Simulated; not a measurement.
# Alloy of AlN and BN (3 of 48 Al sites exchanged), 96 atoms

How does this alloy cell relax, and what gap do PBEsol and HSE06 give?

Program: an electronic-structure code, PAW, plane waves. These are calculated values, not measurements.

### 1 The starting cell

96 atoms (45 Al, 3 B, 48 N); a = 9.238 Å, b = 10.668 Å, c = 9.873 Å, α = 90.00°, β = 90.00°, γ = 90.00°. All atoms were shaken off their sites by about 0.02 Å along each axis.

Plan of the steps: (2) PBEsol cell relaxation at the single k point (½, ½, ½), on 1 × NVIDIA GB300 with 8 threads of Arm Neoverse-V2; (3) HSE06 single point at the Γ point alone, on 1 × NVIDIA GB300 with 8 threads of Arm Neoverse-V2.

### 2 PBEsol relaxation of the cell and the positions

Contents of in.yaml:

```yaml
crystal:
  lattice:
    - [9.238341, 0.000000, 0.000000]
    - [0.000000, 10.667517, 0.000000]
    - [0.000000, 0.000000, 9.873429]
  atoms:
    - { symbol: Al, position: [0.169619, 0.087666, 0.248896] }
    - { symbol: Al, position: [0.169989, 0.080448, 0.746236] }
    - { symbol: Al, position: [0.002140, 0.329394, 0.244412] }
    - { symbol: Al, position: [0.001109, 0.332378, 0.748201] }
    - { symbol: Al, position: [0.501139, 0.082203, 0.246766] }
    - { symbol: Al, position: [0.498050, 0.085123, 0.750037] }
    - { symbol: Al, position: [0.332119, 0.335367, 0.244424] }
    - { symbol: Al, position: [0.335410, 0.331534, 0.747776] }
    - { symbol: Al, position: [0.166604, 0.581754, 0.248135] }
    - { symbol: Al, position: [0.164336, 0.585304, 0.748387] }
    - { symbol: Al, position: [0.000920, 0.835224, 0.248537] }
    - { symbol: Al, position: [0.003779, 0.832582, 0.746040] }
    - { symbol: Al, position: [0.831468, 0.082356, 0.245933] }
    - { symbol: Al, position: [0.835503, 0.083902, 0.746989] }
    - { symbol: Al, position: [0.669431, 0.332608, 0.250731] }
    - { symbol: Al, position: [0.664284, 0.331706, 0.748981] }
    - { symbol: Al, position: [0.499992, 0.583118, 0.248076] }
    - { symbol: Al, position: [0.501399, 0.584871, 0.750008] }
    - { symbol: Al, position: [0.334685, 0.832362, 0.247973] }
    - { symbol: Al, position: [0.332391, 0.830304, 0.747005] }
    - { symbol: Al, position: [0.833398, 0.585665, 0.249411] }
    - { symbol: Al, position: [0.833560, 0.583461, 0.747661] }
    - { symbol: Al, position: [0.662252, 0.833756, 0.246762] }
    - { symbol: Al, position: [0.999737, 0.170715, 0.497317] }
    - { symbol: Al, position: [0.997021, 0.167763, 0.999116] }
    - { symbol: Al, position: [0.332678, 0.167429, 0.497031] }
    - { symbol: Al, position: [0.331536, 0.165789, 0.997450] }
    - { symbol: Al, position: [0.164797, 0.418104, 0.497242] }
    - { symbol: Al, position: [0.167937, 0.413176, 0.997189] }
    - { symbol: Al, position: [0.002520, 0.668374, 0.497045] }
    - { symbol: Al, position: [0.003169, 0.667886, 0.000315] }
    - { symbol: Al, position: [0.661576, 0.169807, 0.496995] }
    - { symbol: Al, position: [0.499129, 0.416308, 0.498953] }
    - { symbol: Al, position: [0.498225, 0.417931, 0.002169] }
    - { symbol: Al, position: [0.332206, 0.666263, 0.498621] }
    - { symbol: Al, position: [0.329804, 0.665500, 0.000149] }
    - { symbol: Al, position: [0.165958, 0.916379, 0.498932] }
    - { symbol: Al, position: [0.163190, 0.917254, 0.997412] }
    - { symbol: Al, position: [0.832085, 0.416406, 0.499828] }
    - { symbol: Al, position: [0.833402, 0.418688, 0.995396] }
    - { symbol: Al, position: [0.667771, 0.664287, 0.000176] }
    - { symbol: Al, position: [0.501031, 0.915545, 0.496016] }
    - { symbol: Al, position: [0.503572, 0.917147, 0.997134] }
    - { symbol: Al, position: [0.828922, 0.917936, 0.497902] }
    - { symbol: Al, position: [0.837161, 0.917152, 0.996649] }
    - { symbol: B, position: [0.666992, 0.833110, 0.749341] }
    - { symbol: B, position: [0.670301, 0.166265, 0.001419] }
    - { symbol: B, position: [0.663401, 0.665925, 0.496525] }
    - { symbol: N, position: [0.995884, 0.167185, 0.191133] }
    - { symbol: N, position: [0.003424, 0.166726, 0.689545] }
    - { symbol: N, position: [0.333893, 0.168636, 0.187322] }
    - { symbol: N, position: [0.335437, 0.165683, 0.691186] }
    - { symbol: N, position: [0.169915, 0.414575, 0.188284] }
    - { symbol: N, position: [0.169526, 0.418262, 0.688846] }
    - { symbol: N, position: [0.998237, 0.667382, 0.187729] }
    - { symbol: N, position: [0.001677, 0.664935, 0.692863] }
    - { symbol: N, position: [0.663830, 0.168034, 0.190097] }
    - { symbol: N, position: [0.667984, 0.166443, 0.684983] }
    - { symbol: N, position: [0.498812, 0.416377, 0.187855] }
    - { symbol: N, position: [0.501069, 0.419968, 0.688669] }
    - { symbol: N, position: [0.333319, 0.672041, 0.192663] }
    - { symbol: N, position: [0.335494, 0.664595, 0.688221] }
    - { symbol: N, position: [0.166293, 0.912451, 0.191695] }
    - { symbol: N, position: [0.166803, 0.915153, 0.688762] }
    - { symbol: N, position: [0.831664, 0.417822, 0.191863] }
    - { symbol: N, position: [0.831629, 0.418481, 0.690147] }
    - { symbol: N, position: [0.668876, 0.665915, 0.191737] }
    - { symbol: N, position: [0.665478, 0.663790, 0.688789] }
    - { symbol: N, position: [0.499938, 0.916067, 0.191256] }
    - { symbol: N, position: [0.503319, 0.918399, 0.687403] }
    - { symbol: N, position: [0.834990, 0.916899, 0.190041] }
    - { symbol: N, position: [0.833902, 0.915793, 0.688016] }
    - { symbol: N, position: [0.163824, 0.083617, 0.437327] }
    - { symbol: N, position: [0.165634, 0.084313, 0.942654] }
    - { symbol: N, position: [0.997840, 0.333724, 0.437906] }
    - { symbol: N, position: [0.996574, 0.334292, 0.941105] }
    - { symbol: N, position: [0.499114, 0.081717, 0.438930] }
    - { symbol: N, position: [0.500826, 0.085780, 0.940310] }
    - { symbol: N, position: [0.331702, 0.332600, 0.439271] }
    - { symbol: N, position: [0.334446, 0.334503, 0.938979] }
    - { symbol: N, position: [0.168119, 0.584232, 0.438023] }
    - { symbol: N, position: [0.166791, 0.582727, 0.937777] }
    - { symbol: N, position: [0.999444, 0.831284, 0.439639] }
    - { symbol: N, position: [0.005962, 0.834849, 0.938560] }
    - { symbol: N, position: [0.834495, 0.085262, 0.439880] }
    - { symbol: N, position: [0.832565, 0.083829, 0.934595] }
    - { symbol: N, position: [0.667064, 0.330837, 0.440151] }
    - { symbol: N, position: [0.664888, 0.333181, 0.939036] }
    - { symbol: N, position: [0.504471, 0.583025, 0.439304] }
    - { symbol: N, position: [0.499872, 0.584224, 0.939493] }
    - { symbol: N, position: [0.335323, 0.832696, 0.440568] }
    - { symbol: N, position: [0.334287, 0.834100, 0.942179] }
    - { symbol: N, position: [0.837198, 0.580613, 0.441397] }
    - { symbol: N, position: [0.836483, 0.581882, 0.942843] }
    - { symbol: N, position: [0.664015, 0.832451, 0.438028] }
    - { symbol: N, position: [0.665892, 0.833318, 0.938935] }
kpoints:
  mp_grid: { grid: [1, 1, 1], shift: [0.5, 0.5, 0.5] }
hamiltonian:
  xc: pbesol
scf:
  occupations: { method: fermi_dirac, width: 0.01 }
relax:
  f_tol: 0.03
  max_steps: 80
  escape_saddle: false
  adjacent_minimum: "off"
  cell: { fix: [alpha, beta, gamma] }
output:
  forces: true
  eigenvalues: true
  populations: true
```

From the report of the run (the log itself wasn't saved):

```tsv
item	value
plane waves	19013
k points	1
bands	288
electrons	384
SCF iterations of the last step	8
free energy (eV)	-42366.2274
E at zero smearing (eV)	-42366.2274
Fermi energy (eV)	9.590
largest force (eV/Å)	0.020 on atom 68
pressure (GPa)	0.01
```

It took 8 s on 1 × NVIDIA GB300 with 8 threads of Arm Neoverse-V2, shared host; peak host memory 2.1 GiB.

Recorded steps of the relaxation (solves on a freshly chosen basis count as rows, and their energies jump a little):

```tsv
accepted step	energy change (eV)	largest force component (eV/Å)	SCF cycles	pressure (GPa)
1	0.000	3.590	7	2.19
2	-4.780	1.748	7	1.18
3	-6.068	0.288	6	-0.27
4	-6.104	0.088	6	0.20
5	-6.105	0.019	6	0.00
6	-6.107	0.019	8	0.01
```

Largest shifts, less the median shift:

```tsv
atom	shift (Å)	dx	dy	dz
N93	0.284	-0.234	0.147	0.068
N68	0.284	0.009	0.248	-0.137
N96	0.275	0.005	-0.043	-0.271
N88	0.232	0.014	-0.219	0.077
N86	0.232	-0.186	0.085	0.111
N57	0.230	0.024	-0.011	-0.228
N72	0.222	-0.194	-0.076	0.076
N95	0.215	0.022	-0.209	0.042
```

|  | before | after | change |
| --- | --- | --- | --- |
| a (Å) | 9.238 | 9.205 | -0.36 % |
| b (Å) | 10.668 | 10.693 | +0.24 % |
| c (Å) | 9.873 | 9.885 | +0.11 % |
| volume (Å³/atom) | 10.136 | 10.135 | -0.01 % |

Bond lengths by pair after relaxation (within a distance cut, which drops stretched bonds):

```tsv
pair	count	mean (Å)	spread (Å)	least	most
Al–N	180	1.891	0.019	1.851	1.944
B–N	12	1.659	0.027	1.604	1.709
```

Top filled level 6.853 eV, lowest empty level 12.319 eV: 5.47 eV apart at the single k point (½, ½, ½).

### 3 HSE06 single point

Contents of in.yaml:

```yaml
crystal:
  lattice:
    - [9.204765, 0.000000, 0.000000]
    - [0.000000, 10.693309, 0.000000]
    - [0.000000, 0.000000, 9.884781]
  atoms:
    - { symbol: Al, position: [0.166826, 0.084250, 0.249027] }
    - { symbol: Al, position: [0.166828, 0.083222, 0.749192] }
    - { symbol: Al, position: [0.999018, 0.334129, 0.249794] }
    - { symbol: Al, position: [0.997394, 0.332965, 0.748238] }
    - { symbol: Al, position: [0.503528, 0.081896, 0.241839] }
    - { symbol: Al, position: [0.508760, 0.080944, 0.753131] }
    - { symbol: Al, position: [0.334648, 0.334131, 0.249786] }
    - { symbol: Al, position: [0.336273, 0.332968, 0.748236] }
    - { symbol: Al, position: [0.166839, 0.583634, 0.248855] }
    - { symbol: Al, position: [0.166824, 0.583158, 0.749436] }
    - { symbol: Al, position: [0.998266, 0.834190, 0.248498] }
    - { symbol: Al, position: [0.995076, 0.832876, 0.749139] }
    - { symbol: Al, position: [0.830131, 0.081896, 0.241830] }
    - { symbol: Al, position: [0.824904, 0.080928, 0.753141] }
    - { symbol: Al, position: [0.666836, 0.331264, 0.242089] }
    - { symbol: Al, position: [0.666836, 0.329657, 0.753833] }
    - { symbol: Al, position: [0.505535, 0.586218, 0.253063] }
    - { symbol: Al, position: [0.505079, 0.589025, 0.742500] }
    - { symbol: Al, position: [0.335400, 0.834190, 0.248502] }
    - { symbol: Al, position: [0.338594, 0.832880, 0.749131] }
    - { symbol: Al, position: [0.828124, 0.586209, 0.253088] }
    - { symbol: Al, position: [0.828579, 0.589036, 0.742484] }
    - { symbol: Al, position: [0.666830, 0.828885, 0.251243] }
    - { symbol: Al, position: [0.995860, 0.165698, 0.498252] }
    - { symbol: Al, position: [0.994618, 0.167456, 0.999009] }
    - { symbol: Al, position: [0.337799, 0.165710, 0.498250] }
    - { symbol: Al, position: [0.339058, 0.167450, 0.999012] }
    - { symbol: Al, position: [0.166822, 0.416890, 0.499735] }
    - { symbol: Al, position: [0.166838, 0.416720, 0.998857] }
    - { symbol: Al, position: [0.995643, 0.668389, 0.499293] }
    - { symbol: Al, position: [0.996920, 0.666395, 0.998841] }
    - { symbol: Al, position: [0.666824, 0.165542, 0.496889] }
    - { symbol: Al, position: [0.506704, 0.420962, 0.499171] }
    - { symbol: Al, position: [0.502394, 0.413425, 0.998745] }
    - { symbol: Al, position: [0.338005, 0.668394, 0.499296] }
    - { symbol: Al, position: [0.336753, 0.666403, 0.998821] }
    - { symbol: Al, position: [0.166822, 0.917843, 0.499114] }
    - { symbol: Al, position: [0.166837, 0.917031, 0.999074] }
    - { symbol: Al, position: [0.826955, 0.420947, 0.499175] }
    - { symbol: Al, position: [0.831281, 0.413429, 0.998742] }
    - { symbol: Al, position: [0.666846, 0.667511, 0.991359] }
    - { symbol: Al, position: [0.506610, 0.910576, 0.502612] }
    - { symbol: Al, position: [0.507939, 0.917976, 0.992400] }
    - { symbol: Al, position: [0.827031, 0.910556, 0.502612] }
    - { symbol: Al, position: [0.825753, 0.917968, 0.992398] }
    - { symbol: B, position: [0.666830, 0.833411, 0.745315] }
    - { symbol: B, position: [0.666827, 0.166347, 0.002182] }
    - { symbol: B, position: [0.666820, 0.673980, 0.504002] }
    - { symbol: N, position: [0.998943, 0.167448, 0.189932] }
    - { symbol: N, position: [0.995103, 0.163304, 0.690972] }
    - { symbol: N, position: [0.334721, 0.167447, 0.189935] }
    - { symbol: N, position: [0.338557, 0.163307, 0.690973] }
    - { symbol: N, position: [0.166833, 0.416887, 0.190246] }
    - { symbol: N, position: [0.166831, 0.415527, 0.690330] }
    - { symbol: N, position: [0.997883, 0.666779, 0.191414] }
    - { symbol: N, position: [0.000512, 0.667476, 0.689272] }
    - { symbol: N, position: [0.666840, 0.167131, 0.167727] }
    - { symbol: N, position: [0.666840, 0.167841, 0.685195] }
    - { symbol: N, position: [0.500323, 0.419996, 0.190492] }
    - { symbol: N, position: [0.504345, 0.418998, 0.690381] }
    - { symbol: N, position: [0.335783, 0.666780, 0.191400] }
    - { symbol: N, position: [0.333152, 0.667473, 0.689274] }
    - { symbol: N, position: [0.166833, 0.917316, 0.190287] }
    - { symbol: N, position: [0.166830, 0.916392, 0.690541] }
    - { symbol: N, position: [0.833360, 0.419989, 0.190496] }
    - { symbol: N, position: [0.829333, 0.419001, 0.690390] }
    - { symbol: N, position: [0.666840, 0.668325, 0.181386] }
    - { symbol: N, position: [0.666811, 0.687141, 0.675634] }
    - { symbol: N, position: [0.504087, 0.914668, 0.184994] }
    - { symbol: N, position: [0.520486, 0.908852, 0.696452] }
    - { symbol: N, position: [0.829584, 0.914660, 0.184993] }
    - { symbol: N, position: [0.813186, 0.908836, 0.696451] }
    - { symbol: N, position: [0.166833, 0.085225, 0.440475] }
    - { symbol: N, position: [0.166841, 0.084085, 0.940545] }
    - { symbol: N, position: [0.996434, 0.335312, 0.441416] }
    - { symbol: N, position: [0.999747, 0.332886, 0.939043] }
    - { symbol: N, position: [0.503653, 0.077620, 0.435343] }
    - { symbol: N, position: [0.520951, 0.091903, 0.946546] }
    - { symbol: N, position: [0.337217, 0.335331, 0.441408] }
    - { symbol: N, position: [0.333927, 0.332888, 0.939047] }
    - { symbol: N, position: [0.166829, 0.584014, 0.440344] }
    - { symbol: N, position: [0.166832, 0.584341, 0.940925] }
    - { symbol: N, position: [0.998561, 0.834673, 0.440570] }
    - { symbol: N, position: [0.997510, 0.835069, 0.939814] }
    - { symbol: N, position: [0.829990, 0.077611, 0.435345] }
    - { symbol: N, position: [0.812744, 0.091889, 0.946544] }
    - { symbol: N, position: [0.666826, 0.330407, 0.433848] }
    - { symbol: N, position: [0.666840, 0.312871, 0.947594] }
    - { symbol: N, position: [0.521486, 0.594504, 0.448956] }
    - { symbol: N, position: [0.502502, 0.580203, 0.934486] }
    - { symbol: N, position: [0.335090, 0.834680, 0.440572] }
    - { symbol: N, position: [0.336179, 0.835078, 0.939812] }
    - { symbol: N, position: [0.812167, 0.594492, 0.448974] }
    - { symbol: N, position: [0.831176, 0.580200, 0.934472] }
    - { symbol: N, position: [0.666816, 0.813013, 0.442986] }
    - { symbol: N, position: [0.666834, 0.829465, 0.912232] }
kpoints:
  mp_grid: { grid: [1, 1, 1] }
hamiltonian:
  xc: hse06
scf:
  occupations: { method: fermi_dirac, width: 0.01 }
output:
  forces: true
  eigenvalues: true
  populations: true
  eigenstates: { kpoints: [[0, 0, 0]], e_range: [-6.0, 6.0], localisation: true }
```

From the report of the run (the log itself wasn't saved):

```tsv
item	value
plane waves	19013
k points	1
bands	288
electrons	384
SCF iterations	14
outer exchange loops	2
free energy (eV)	-43232.3180
E at zero smearing (eV)	-43232.3180
Fermi energy (eV)	9.273
largest force (eV/Å)	0.285 on atom 89
```

It took 21 s on 1 × NVIDIA GB300 with 8 threads of Arm Neoverse-V2, shared host; peak host memory 3.8 GiB.

Spacing of the frontier levels at the Γ point alone: 5.60 eV (6.473 to 12.072 eV).

The states next to the gap (eigenstates.tsv), from the top filled level:

```tsv
level (eV)	spin	filling	atoms sharing it	main element	its share	largest atom
-0.48	both	2.00	43.6	N	0.84	–
-0.44	both	2.00	47.0	N	0.85	–
-0.43	both	2.00	36.9	N	0.86	–
-0.37	both	2.00	33.9	N	0.85	–
-0.20	both	2.00	51.8	N	0.86	–
-0.17	both	2.00	46.7	N	0.86	–
0.00	both	2.00	56.4	N	0.87	–
5.60	both	0.00	90.1	N	0.54	–
```

On these atoms HSE06 leaves forces up to 0.28 eV/Å (on N89), as they were relaxed at another level of theory (and may have been on other k points).

### 4 Summary of results

```
             level        time   k points  top filled to lowest empty (eV)
PBEsol, relaxation   8 s (GPU)  (½, ½, ½)                             5.47
             HSE06  21 s (GPU)          Γ                             5.60
```

```
     quantity                                                                       value
   relaxation                                            6 recorded steps, 6.11 eV gained
largest shift                                               0.28 Å (N93 and others alike)
 relaxed cell  a = 9.205 Å, b = 10.693 Å, c = 9.885 Å, α = 90.00°, β = 90.00°, γ = 90.00°
   mean bonds                                                     Al–N 1.891, B–N 1.659 Å
```

**What this shows.** Relaxation gains 6.11 eV, with shifts up to 0.28 Å (N93 and others alike), while the volume changes by -0.0 %. The mean lengths of the listed bonds run from B–N 1.66 Å to Al–N 1.89 Å. Rows on different k points differ by sampling as well as by level. With one k point the spacing samples only the states that fold onto it, so it can exceed the gap over the zone.
